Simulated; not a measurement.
# Sc3InN: the cost of one run

Computed with an electronic-structure code (DFT PBE, scalar-relativistic, plane waves, PAW, unless a step's input says otherwise).

### Step 1. The system as given

The structure is cubic, space group Pm-3m (No. 221). Conventional cell: a = 4.470 Å, b = 4.470 Å, c = 4.470 Å, α = 90.00°, β = 90.00°, γ = 90.00°. Sc (site symmetry 4/mmm) has 2 N at 2.23 Å as nearest neighbours. Around In (site symmetry m-3m) lie 12 Sc at 3.16 Å. N (site symmetry m-3m) is surrounded by 6 Sc at 2.23 Å.

Coordinates:

```
Sc In N
1.0
     4.46971    0.00000    0.00000
     0.00000    4.46971    0.00000
     0.00000    0.00000    4.46971
Sc In N
3 1 1
Cartesian
  2.2349 0.0000 0.0000
  0.0000 2.2349 0.0000
  0.0000 0.0000 2.2349
  2.2349 2.2349 2.2349
  0.0000 0.0000 0.0000
```

It is the end of an earlier relaxation with the same method, from a generated guess; it is a trial structure. At a tolerance of 0.05 Å it has space group Pm-3m (No. 221); it has 17.86 Å³/atom, an uncorrected energy of -1.12 eV/atom over the elements.

### Step 2. Electronic structure at the relaxed geometry

File input.yaml:

```yaml
crystal:
  lattice:
    - [4.4697141807, 0.0, 0.0]
    - [0.0, 4.4697141807, 0.0]
    - [0.0, 0.0, 4.4697141807]
  atoms:
    - { symbol: Sc, position: [0.5, 0.0, 0.0] }
    - { symbol: Sc, position: [0.0, 0.5, 0.0] }
    - { symbol: Sc, position: [0.0, 0.0, 0.5] }
    - { symbol: In, position: [0.5, 0.5, 0.5] }
    - { symbol: "N", position: [0.0, 0.0, 0.0] }
basis:
  ecutwfc: 420
kpoints:
  mp_grid: { grid: [8, 8, 8] }
  band_path:
    path:
      - [[0.0, 0.0, 0.0], [0.0, 0.5, 0.0], [0.5, 0.5, 0.0], [0.0, 0.0, 0.0], [0.5, 0.5, 0.5], [0.0, 0.5, 0.0]]
      - [[0.5, 0.5, 0.5], [0.5, 0.5, 0.0]]
    npoints: 14
hamiltonian:
  xc: pbe
scf:
  occupations: { method: gaussian, width: 0.1 }
  n_extra_bands: 12
output:
  forces: true
  stress: true
  eigenvalues: true
  populations: true
  dos: { projected: true, de: 0.02, nscf_kmesh: { grid: [10, 10, 10] } }
  bader: true
  write_density: true
  write_potential: true
  elf: true
  volumetric_format: npy
```

Started as:

```
$ dft run input.yaml --threads 1 --pin off --max-ram 2560MiB --backend cpu --events-out ev --progress --plain --runs-dir out
```

Q: Estimate wall time and peak memory on 1 thread of AMD EPYC 9R45 (Zen 5), shared host.

About 40 s, with a peak of 0.52 GiB.
